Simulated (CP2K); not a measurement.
**revPBE-D3(BJ)/TZV2P-MOLOPT-PBE-GTH (core potential) run of TiNH2Cl3 (SMILES [NH2][Ti]([Cl])([Cl])[Cl])**

Aim: the energy change on altering one bond length of TiNH2Cl3 at revPBE-D3(BJ)/TZV2P-MOLOPT-PBE-GTH (core potential), from 2 runs. 

The calculation is run with CP2K 2026.2.

### 1 The structure to begin with

TiNH2Cl3 has 7 atoms, charge 0, and is taken as a singlet. SMILES: `[NH2][Ti]([Cl])([Cl])[Cl]`. The coordinates come from a PBE0-D4/def2-TZVP relaxation.

Bond lengths: N1–Ti2 1.838 Å, Ti2–Cl3 2.181 Å, Ti2–Cl4 2.192 Å, Ti2–Cl5 2.181 Å, N1–H6 1.012 Å, N1–H7 1.012 Å. Angles: N1–Ti2–Cl3 107.1°, N1–Ti2–Cl4 109.3°, N1–Ti2–Cl5 107.2°, Cl3–Ti2–Cl4 109.6°, Cl3–Ti2–Cl5 114.1°, Cl4–Ti2–Cl5 109.4°, Ti2–N1–H6 124.2°, Ti2–N1–H7 124.2°, H6–N1–H7 111.5°.

### 2 A single-point energy at revPBE-D3(BJ)/TZV2P-MOLOPT-PBE-GTH (core potential)

Contents of molecule.inp:

```
&GLOBAL
 PROJECT_NAME molecule
 RUN_TYPE ENERGY
 PRINT_LEVEL MEDIUM
&END GLOBAL
&FORCE_EVAL
 METHOD QS
 &DFT
  BASIS_SET_FILE_NAME BASIS_MOLOPT_UZH
  POTENTIAL_FILE_NAME POTENTIAL_UZH
  CHARGE 0
  MULTIPLICITY 1
  &QS
   METHOD GPW
   EPS_DEFAULT 1.0E-10
  &END QS
  ! real-space grids
  &MGRID
   CUTOFF 400
   REL_CUTOFF 50
   NGRIDS 4
  &END MGRID
  ! isolated system
  &POISSON
   PERIODIC NONE
   POISSON_SOLVER MULTIPOLE
  &END POISSON
  &SCF
   SCF_GUESS ATOMIC
   EPS_SCF 1.0E-06
   MAX_SCF 50
   &OT ON
    MINIMIZER DIIS
    PRECONDITIONER FULL_SINGLE_INVERSE
   &END OT
   &OUTER_SCF
    EPS_SCF 1.0E-06
    MAX_SCF 5
   &END OUTER_SCF
  &END SCF
  &XC
   &XC_FUNCTIONAL
    &PBE
     PARAMETRIZATION REVPBE
    &END PBE
   &END XC_FUNCTIONAL
   &VDW_POTENTIAL
    POTENTIAL_TYPE PAIR_POTENTIAL
    &PAIR_POTENTIAL
     TYPE DFTD3(BJ)
     PARAMETER_FILE_NAME dftd3.dat
     REFERENCE_FUNCTIONAL revPBE
     R_CUTOFF 15
    &END PAIR_POTENTIAL
   &END VDW_POTENTIAL
  &END XC
  &PRINT
   &MOMENTS
    PERIODIC F
    REFERENCE COM
    MAX_MOMENT 1
   &END MOMENTS
   &MO_CUBES
    NLUMO 3
    NHOMO -1
    WRITE_CUBE F
   &END MO_CUBES
   &HIRSHFELD OFF
   &END HIRSHFELD
  &END PRINT
 &END DFT
 &SUBSYS
  &CELL
   ABC [angstrom] 10.1 10 10.5
   PERIODIC NONE
  &END CELL
  &COORD
   SCALED T
   N    0.39727228   0.55976000   0.57857619
   Ti   0.50543069   0.48447000   0.45741429
   Cl   0.65458911   0.36759000   0.55825238
   Cl   0.38786634   0.35233000   0.33515714
   Cl   0.58625248   0.64767000   0.34356667
   H    0.34541089   0.64527000   0.56582381
   H    0.37892574   0.51869000   0.66484286
  &END COORD
  &KIND N
   BASIS_SET TZV2P-MOLOPT-PBE-GTH-q5
   POTENTIAL GTH-PBE-q5
  &END KIND
  &KIND Ti
   BASIS_SET TZV2P-MOLOPT-PBE-GTH-q12
   POTENTIAL GTH-PBE-q12
  &END KIND
  &KIND Cl
   BASIS_SET TZV2P-MOLOPT-PBE-GTH-q7
   POTENTIAL GTH-PBE-q7
  &END KIND
  &KIND H
   BASIS_SET TZV2P-MOLOPT-PBE-GTH-q1
   POTENTIAL GTH-PBE-q1
  &END KIND
 &END SUBSYS
&END FORCE_EVAL
```

Command:

```sh
$ OMP_NUM_THREADS=1 cp2k.psmp -i molecule.inp -o molecule.out
```

The program printed:

```text
CP2K| version string:                                       CP2K version 2026.2
[...]
 GLOBAL| Method name                                                        CP2K
[...]
 GLOBAL| Run type                                                         ENERGY
[...]
 DFT| Spin restricted Kohn-Sham (RKS) calculation                            RKS
 DFT| Multiplicity                                                             1
[...]
 DFT| Charge                                                                   0
[...]
 FUNCTIONAL| PBE:
[...]
 QS| Method:                                                                 GPW
[...]
 QS| Density cutoff [a.u.]:                                                200.0
[...]
 QS| Relative density cutoff [a.u.]:                                        25.0
[...]
                             - Atoms:                                          7
[...]
                             - Spherical basis functions:                    186
[...]
 Number of electrons:                                                         40
[...]
     1 OT DIIS     0.80E-01    3.1     0.11198700      -111.2937802875 -1.11E+02
[...]
    43 OT DIIS     0.80E-01    2.5     0.00000087      -114.4723782540 -5.43E-10
  *** SCF run converged in    43 steps ***
[...]
  Overlap energy of the core charge distribution:               0.00000019791144
  Self energy of the core charge distribution:               -235.39124513662995
  Core Hamiltonian energy:                                     58.55982429403659
  Hartree energy:                                              81.78523524700314
  Exchange-correlation energy:                                -19.40634762811588
  Dispersion energy:                                           -0.01984522825455
  Total energy:                                              -114.47237825404920
[...]
                     Mulliken Population Analysis
 #  Atom  Element  Kind  Atomic population                           Net charge
       1     N        1          5.308589                             -0.308589
       2     Ti       2         10.830062                              1.169938
       3     Cl       3          7.353415                             -0.353415
       4     Cl       3          7.369761                             -0.369761
       5     Cl       3          7.353077                             -0.353077
       6     H        4          0.892679                              0.107321
       7     H        4          0.892417                              0.107583
 # Total charge                             40.000000                  0.000000
[...]
  Dipole moment [Debye]
    X= -0.1542523E+01 Y=  0.1338779E+01 Z=  0.2151393E+01  Total=      2.9665128
[...]
 HOMO - LUMO gap [eV] :    3.104705
 ENERGY| Total FORCE_EVAL ( QS ) energy [hartree]           -114.472378254049204
[...]
```

It took 1.9 min on 1 thread of AMD EPYC 7R13 (Zen 3), shared host; peak memory 0.93 GiB.

### 3 The distorted shape at the same level

Contents of job.inp:

```
&GLOBAL
    PROJECT job
    RUN_TYPE ENERGY
    PRINT_LEVEL MEDIUM
&END GLOBAL
&FORCE_EVAL
    METHOD Quickstep
    &DFT
        BASIS_SET_FILE_NAME BASIS_MOLOPT_UZH
        POTENTIAL_FILE_NAME POTENTIAL_UZH
        CHARGE 0
        MULTIPLICITY 1
        ! Quickstep
        &QS
            METHOD GPW
            EPS_DEFAULT 1.0E-10
        &END QS
        &MGRID
            CUTOFF 400
            REL_CUTOFF 50
            NGRIDS 4
        &END MGRID
        &POISSON
            PERIODIC NONE
            POISSON_SOLVER MULTIPOLE
        &END POISSON
        &SCF
            SCF_GUESS ATOMIC
            EPS_SCF 1.0E-06
            MAX_SCF 50
            &OT ON
                MINIMIZER DIIS
                PRECONDITIONER FULL_SINGLE_INVERSE
            &END OT
            &OUTER_SCF
                EPS_SCF 1.0E-06
                MAX_SCF 8
            &END OUTER_SCF
        &END SCF
        &XC
            &XC_FUNCTIONAL
                &PBE
                    PARAMETRIZATION REVPBE
                &END PBE
            &END XC_FUNCTIONAL
            &VDW_POTENTIAL
                POTENTIAL_TYPE PAIR_POTENTIAL
                &PAIR_POTENTIAL
                    TYPE DFTD3(BJ)
                    PARAMETER_FILE_NAME dftd3.dat
                    REFERENCE_FUNCTIONAL revPBE
                    R_CUTOFF 15
                &END PAIR_POTENTIAL
            &END VDW_POTENTIAL
        &END XC
        ! extra output
        &PRINT
            &MOMENTS
                PERIODIC F
                REFERENCE COM
                MAX_MOMENT 1
            &END MOMENTS
            &MO_CUBES
                NLUMO 3
                NHOMO -1
                WRITE_CUBE F
            &END MO_CUBES
            &HIRSHFELD OFF
            &END HIRSHFELD
        &END PRINT
    &END DFT
    ! atoms, cell and kinds
    &SUBSYS
        ! vacuum box
        &CELL
            ABC [angstrom] 10.1 10.2 10.6
            PERIODIC NONE
        &END CELL
        &COORD
            N      4.012450     5.575190     6.170562
            Ti     5.104850     4.822290     4.898362
            Cl     6.611350     3.653490     5.957162
            Cl     3.917450     3.500890     3.614662
            Cl     6.043605     6.699110     3.523638
            H      3.488650     6.430290     6.036662
            H      3.827150     5.164490     7.076362
        &END COORD
        &KIND N
            BASIS_SET TZV2P-MOLOPT-PBE-GTH-q5
            POTENTIAL GTH-PBE-q5
        &END KIND
        &KIND Ti
            BASIS_SET TZV2P-MOLOPT-PBE-GTH-q12
            POTENTIAL GTH-PBE-q12
        &END KIND
        &KIND Cl
            BASIS_SET TZV2P-MOLOPT-PBE-GTH-q7
            POTENTIAL GTH-PBE-q7
        &END KIND
        &KIND H
            BASIS_SET TZV2P-MOLOPT-PBE-GTH-q1
            POTENTIAL GTH-PBE-q1
        &END KIND
    &END SUBSYS
&END FORCE_EVAL
```

Command:

```sh
$ OMP_NUM_THREADS=1 cp2k.psmp job.inp > job.out
```

The program printed:

```text
CP2K| version string:                                       CP2K version 2026.2
[...]
 GLOBAL| Method name                                                        CP2K
[...]
 GLOBAL| Run type                                                         ENERGY
[...]
 DFT| Spin restricted Kohn-Sham (RKS) calculation                            RKS
 DFT| Multiplicity                                                             1
[...]
 DFT| Charge                                                                   0
[...]
 FUNCTIONAL| PBE:
[...]
 QS| Method:                                                                 GPW
[...]
 QS| Density cutoff [a.u.]:                                                200.0
[...]
 QS| Relative density cutoff [a.u.]:                                        25.0
[...]
                             - Atoms:                                          7
[...]
                             - Spherical basis functions:                    186
[...]
 Number of electrons:                                                         40
[...]
     1 OT DIIS     0.80E-01    2.0     0.11231830      -111.0548440268 -1.11E+02
[...]
    10 OT DIIS     0.80E-01    2.8     0.00000087      -114.4567496484 -1.17E-10
  *** SCF run converged in    10 steps ***
[...]
  Overlap energy of the core charge distribution:               0.00000019790800
  Self energy of the core charge distribution:               -235.39124513662995
  Core Hamiltonian energy:                                     58.36619306098886
  Hartree energy:                                              81.93204336838193
  Exchange-correlation energy:                                -19.34497530470781
  Dispersion energy:                                           -0.01876583438621
  Total energy:                                              -114.45674964844514
[...]
                     Mulliken Population Analysis
 #  Atom  Element  Kind  Atomic population                           Net charge
       1     N        1          5.314678                             -0.314678
       2     Ti       2         10.837016                              1.162984
       3     Cl       3          7.325705                             -0.325705
       4     Cl       3          7.342887                             -0.342887
       5     Cl       3          7.406870                             -0.406870
       6     H        4          0.886157                              0.113843
       7     H        4          0.886686                              0.113314
 # Total charge                             40.000000                 -0.000000
[...]
  Dipole moment [Debye]
    X= -0.2215307E+01 Y= -0.5746119E-01 Z=  0.3128119E+01  Total=      3.8335384
[...]
 HOMO - LUMO gap [eV] :    2.762535
 ENERGY| Total FORCE_EVAL ( QS ) energy [hartree]           -114.456749648445140
[...]
```

Wall time 2.4 min (1 thread of AMD EPYC 7R13 (Zen 3), shared host); peak memory 0.92 GiB.

### 4 Outcome

At revPBE-D3(BJ)/TZV2P-MOLOPT-PBE-GTH (core potential):

| quantity | value |
| --- | --- |
| first shape: total energy | -114.47238 Eh |
| first shape: dipole moment | 2.97 D |
| first shape: HOMO energy | -7.03 eV |
| first shape: LUMO energy | -3.92 eV |
| first shape: HOMO–LUMO gap | 3.10 eV |
| first shape: dispersion energy | -52.10 kJ/mol |
| distorted shape: total energy | -114.45675 Eh |
| distorted shape: dipole moment | 3.83 D |
| distorted shape: HOMO energy | -7.16 eV |
| distorted shape: LUMO energy | -4.40 eV |
| distorted shape: HOMO–LUMO gap | 2.76 eV |
| distorted shape: dispersion energy | -49.27 kJ/mol |
| energy change with the Ti2–Cl5 bond stretched from 2.181 to 2.509 Å | 0.425 eV |

**Reading.** With the Ti2–Cl5 bond stretched from 2.181 to 2.509 Å the energy rises by 0.43 eV (9.8 kcal/mol). The first shape isn't relaxed at this level, so the change isn't measured from a minimum.
